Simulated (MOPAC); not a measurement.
# PM6-DH+ run of CH5NOSi2 (SMILES O[SiH]1C=N[SiH2]1)

Aim: the energy difference between two shapes of CH5NOSi2 at PM6-DH+, from 2 runs. 

The results are computed with MOPAC 23.2.5.

7 further runs of the same task are left out: 1 that didn't finish, 6 set aside as unsound or not needed.

## Step 1: The system as given

CH5NOSi2 has 10 atoms, charge 0, and is taken as a singlet. As SMILES, `O[SiH]1C=N[SiH2]1`. The shape is that of a GFN2-xTB optimisation. This is one conformer, not always the lowest.

Bond lengths: O1–Si2 1.632 Å, Si2–C3 1.933 Å, C3–N4 1.278 Å, Si2–Si5 2.339 Å, N4–Si5 1.787 Å, O1–H6 0.953 Å, Si2–H7 1.457 Å, C3–H8 1.089 Å, Si5–H9 1.467 Å, Si5–H10 1.462 Å. Some angles: O1–Si2–C3 116.5°, O1–Si2–Si5 122.6°, C3–Si2–Si5 69.4°, Si2–C3–N4 107.8°, C3–N4–Si5 105.1°, Si2–Si5–N4 77.7°, O1–Si2–H7 99.9°, C3–Si2–H7 114.7°, Si5–Si2–H7 131.0°, Si2–O1–H6 123.4°.

## Step 2: The response to a field at PM6-DH+

File run.mop:

```
1SCF PL ITRY=100 STATIC PULAY MMOK DAMP=0.2 PM6-DH+ AUX(PRECISION=9) THREADS=1
CH5NOSi2 charge 0

O     0.000000  0    0.000000  0    0.000000  0   0   0   0
Si    1.632155  1    0.000000  0    0.000000  0   1   0   0
C     1.932577  1  116.513330  1    0.000000  0   2   1   0
N     1.278282  1  107.824630  1 -117.715860  1   3   2   1
Si    1.786951  1  105.121730  1    0.780010  1   4   3   2
H     0.952867  1  123.358710  1   45.881150  1   1   2   3
H     1.456889  1   99.898690  1  170.050560  1   2   1   6
H     1.089031  1  118.028970  1 -179.783420  1   3   4   5
H     1.467361  1  108.916310  1  119.763030  1   5   4   3
H     1.461612  1  109.223690  1 -120.258540  1   5   9   4
```

The run is started by

```console
$ mopac run.mop
```

run.out, shortened:

```text
MOPAC v23.2.5
PM6-DH+ CALCULATION RESULTS
[...]
           Empirical Formula: C H5 N O Si2  =    10 atoms
      MOLECULAR POINT GROUP   :   C1
[...]
          *                 WARNING                   *
          *                                           *
[...]
          *              END OF WARNING               *
          *                                           *
[...]
     SCF FIELD WAS ACHIEVED
[...]
          FINAL HEAT OF FORMATION =        -22.20447 KCAL/MOL =     -92.90349 KJ/MOL
          COSMO AREA              =        135.11 SQUARE ANGSTROMS
          COSMO VOLUME            =        132.41 CUBIC ANGSTROMS
          IONIZATION POTENTIAL    =          8.582977 EV
          HOMO LUMO ENERGIES (EV) =         -8.583 -0.686
          NO. OF FILLED LEVELS    =         14
          MOLECULAR WEIGHT        =        103.2276         POINT GROUP:  C1
[...]
              NET ATOMIC CHARGES AND DIPOLE CONTRIBUTIONS
  ATOM NO.   TYPE          CHARGE      No. of ELECS.   s-Pop       p-Pop       d-Pop
    1          O          -0.558804        6.5588     1.65009     4.90871
    2         Si           0.349006        3.6510     1.23598     1.57133     0.84368
    3          C          -0.127044        4.1270     1.18134     2.94571
    4          N          -0.427175        5.4272     1.69255     3.73462
    5         Si           0.283822        3.7162     1.23749     1.82765     0.65104
    6          H           0.355795        0.6442     0.64421
    7          H           0.003458        0.9965     0.99654
    8          H           0.157243        0.8428     0.84276
    9          H          -0.020016        1.0200     1.02002
   10          H          -0.016285        1.0163     1.01629
 DIPOLE           X         Y         Z       TOTAL
 POINT-CHG.    -0.868    -1.558    -0.395     1.827
 HYBRID        -0.699     0.768     0.115     1.045
 SUM           -1.568    -0.789    -0.280     1.777
[...]
          CARTESIAN COORDINATES
    NO.       ATOM         X         Y         Z
     1         O       -2.1670   -0.2799   -0.5092
     2        Si       -0.8818   -0.0336    0.4662
     3         C        0.3035    1.4140   -0.0175
     4         N        1.4529    0.9124   -0.2655
     5        Si        1.2533   -0.8480   -0.0324
     6         H       -2.1075   -0.2968   -1.4601
     7         H       -1.5647    0.1381    1.7416
     8         H        0.1873    2.4935   -0.1020
     9         H        1.5604   -1.5326   -1.2934
    10         H        2.1642   -1.3230    1.0073
 ITERATION   1 PLS= 0.100E+01 0.000E+00 ENERGY     4044.447028 DELTAE 3944.4470284
[...]
 * JOB ENDED NORMALLY *
[...]
```

Wall time 0.16 s (1 thread of Arm Neoverse N1, shared host).

## Step 3: The distorted shape

File job.mop:

```
PM6-DH+ MMOK DAMP=0.2 PL ITRY=100 STATIC 1SCF PULAY SINGLET THREADS=1 AUX(PRECISION=6)


O     0.000000  0    0.000000  0    0.000000  0   0   0   0
Si    1.625993  1    0.000000  0    0.000000  0   1   0   0
C     1.865497  1  118.287670  1    0.000000  0   2   1   0
N     1.209595  1  110.867000  1 -120.486400  1   3   2   1
Si    1.790296  1  103.567360  1    4.018790  1   4   3   2
H     0.908920  1  116.896710  1   42.437250  1   1   2   3
H     1.521962  1   98.759610  1  170.746380  1   2   1   6
H     1.137803  1  118.437300  1  173.457120  1   3   4   5
H     1.415820  1  109.729600  1  119.237250  1   5   4   3
H     1.489202  1  104.833020  1 -114.834110  1   5   9   4
```

The run is started by

```console
$ mopac job.mop
```

job.out, shortened:

```text
MOPAC v23.2.5
PM6-DH+ CALCULATION RESULTS
[...]
           Empirical Formula: C H5 N O Si2  =    10 atoms
      MOLECULAR POINT GROUP   :   C1
[...]
     SCF FIELD WAS ACHIEVED
[...]
          FINAL HEAT OF FORMATION =         -9.58775 KCAL/MOL =     -40.11516 KJ/MOL
          COSMO AREA              =        134.18 SQUARE ANGSTROMS
          COSMO VOLUME            =        130.73 CUBIC ANGSTROMS
          IONIZATION POTENTIAL    =          8.622779 EV
          HOMO LUMO ENERGIES (EV) =         -8.623 -0.724
          NO. OF FILLED LEVELS    =         14
          MOLECULAR WEIGHT        =        103.2276         POINT GROUP:  C1
[...]
              NET ATOMIC CHARGES AND DIPOLE CONTRIBUTIONS
  ATOM NO.   TYPE          CHARGE      No. of ELECS.   s-Pop       p-Pop       d-Pop
    1          O          -0.537941        6.5379     1.64215     4.89579
    2         Si           0.338705        3.6613     1.23153     1.57033     0.85943
    3          C          -0.171850        4.1718     1.15469     3.01716
    4          N          -0.373406        5.3734     1.66954     3.70386
    5         Si           0.266660        3.7333     1.24497     1.85030     0.63807
    6          H           0.341248        0.6588     0.65875
    7          H           0.004384        0.9956     0.99562
    8          H           0.172761        0.8272     0.82724
    9          H          -0.025256        1.0253     1.02526
   10          H          -0.015304        1.0153     1.01530
 DIPOLE           X         Y         Z       TOTAL
 POINT-CHG.    -0.573    -1.243    -0.331     1.408
 HYBRID        -0.763     0.728     0.181     1.070
 SUM           -1.337    -0.515    -0.149     1.440
[...]
          CARTESIAN COORDINATES
    NO.       ATOM         X         Y         Z
     1         O       -2.1604   -0.2896   -0.4831
     2        Si       -0.8567   -0.0102    0.4476
     3         C        0.3118    1.3546   -0.0544
     4         N        1.4248    0.9208   -0.2444
     5        Si        1.2289   -0.8460   -0.0315
     6         H       -2.0338   -0.2753   -1.3831
     7         H       -1.5550    0.1108    1.7944
     8         H        0.1690    2.4828   -0.0175
     9         H        1.5735   -1.5132   -1.2318
    10         H        2.2520   -1.2866    0.9569
 ITERATION   1 PLS= 0.100E+01 0.000E+00 ENERGY     4122.775547 DELTAE 4022.7755474
[...]
 * JOB ENDED NORMALLY *
[...]
```

It took 0.16 s on 1 thread of Arm Neoverse N1, shared host.

## Step 4: What came out

At PM6-DH+:

| quantity | value |
| --- | --- |
| first shape: dipole moment | 1.78 D |
| first shape: HOMO energy | -8.58 eV |
| first shape: LUMO energy | -0.69 eV |
| first shape: HOMO–LUMO gap | 7.90 eV |
| first shape: heat of formation | -22.2 kcal/mol |
| distorted shape: dipole moment | 1.44 D |
| distorted shape: HOMO energy | -8.62 eV |
| distorted shape: LUMO energy | -0.72 eV |
| distorted shape: HOMO–LUMO gap | 7.90 eV |
| distorted shape: heat of formation | -9.6 kcal/mol |
| energy change with the atoms displaced | 0.547 eV |

**Reading.** With the atoms displaced the energy rises by 0.55 eV (12.6 kcal/mol). The first shape isn't relaxed at this level, so the change isn't measured from a minimum.
